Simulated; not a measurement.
# YbF2: the cost of one run

Method: DFT PBE+D3(BJ), scalar-relativistic, plane waves, PAW.

2 further runs of the same task are left out: 2 that didn't finish.

## 1. The structure to begin with

It takes space group P-6m2 (No. 187, hexagonal). The conventional cell has a = 3.118 Å, b = 3.118 Å, c = 32.000 Å, α = 90.00°, β = 90.00°, γ = 120.00°. Yb (site symmetry -6m2) has 6 F at 2.30 Å as nearest neighbours. F (site symmetry 3m) is surrounded by 3 Yb at 2.30 Å.

Structure file:

```
CELL_PARAMETERS angstrom
3.11772 0.00000 0.00000
-1.55886 2.70003 0.00000
0.00000 0.00000 32.00000
ATOMIC_POSITIONS crystal
Yb 0.00000 0.00000 0.50000
F 0.33333 0.66667 0.54481
F 0.33333 0.66667 0.45519
```

## 2. Quick check of gap and forces

The sheet is isolated along c: the input cuts the Coulomb interaction between periodic copies.

input.yaml

```yaml
crystal:
  lattice:
    - [3.11772384, 0.0, 0.0]
    - [-1.55886192, 2.7000280474, 0.0]
    - [0.0, 0.0, 32.0]
  atoms:
    - { symbol: Yb, position: [0.0, 0.0, 0.5] }
    - { symbol: F, position: [0.3333333333, 0.6666666667, 0.5448102505] }
    - { symbol: F, position: [0.3333333333, 0.6666666667, 0.4551897495] }
  periodic: [true, true, false]
basis:
  ecutwfc: 420
kpoints:
  mp_grid: { grid: [6, 6, 1] }
hamiltonian:
  xc: pbe
  dispersion: d3bj
scf:
  occupations: { method: gaussian, width: 0.1 }
output:
  forces: true
  stress: true
  eigenvalues: true
```

The run is started by

```bash
> dft run input.yaml --threads 2 --pin off --max-ram 4096MiB --backend cpu --events-out ev --progress --plain --runs-dir out
```

**Question.** How long does this run take on 2 threads of Arm Neoverse V2, shared host, and how much memory does it need?

About 2.2 s, with a peak of 0.43 GiB.
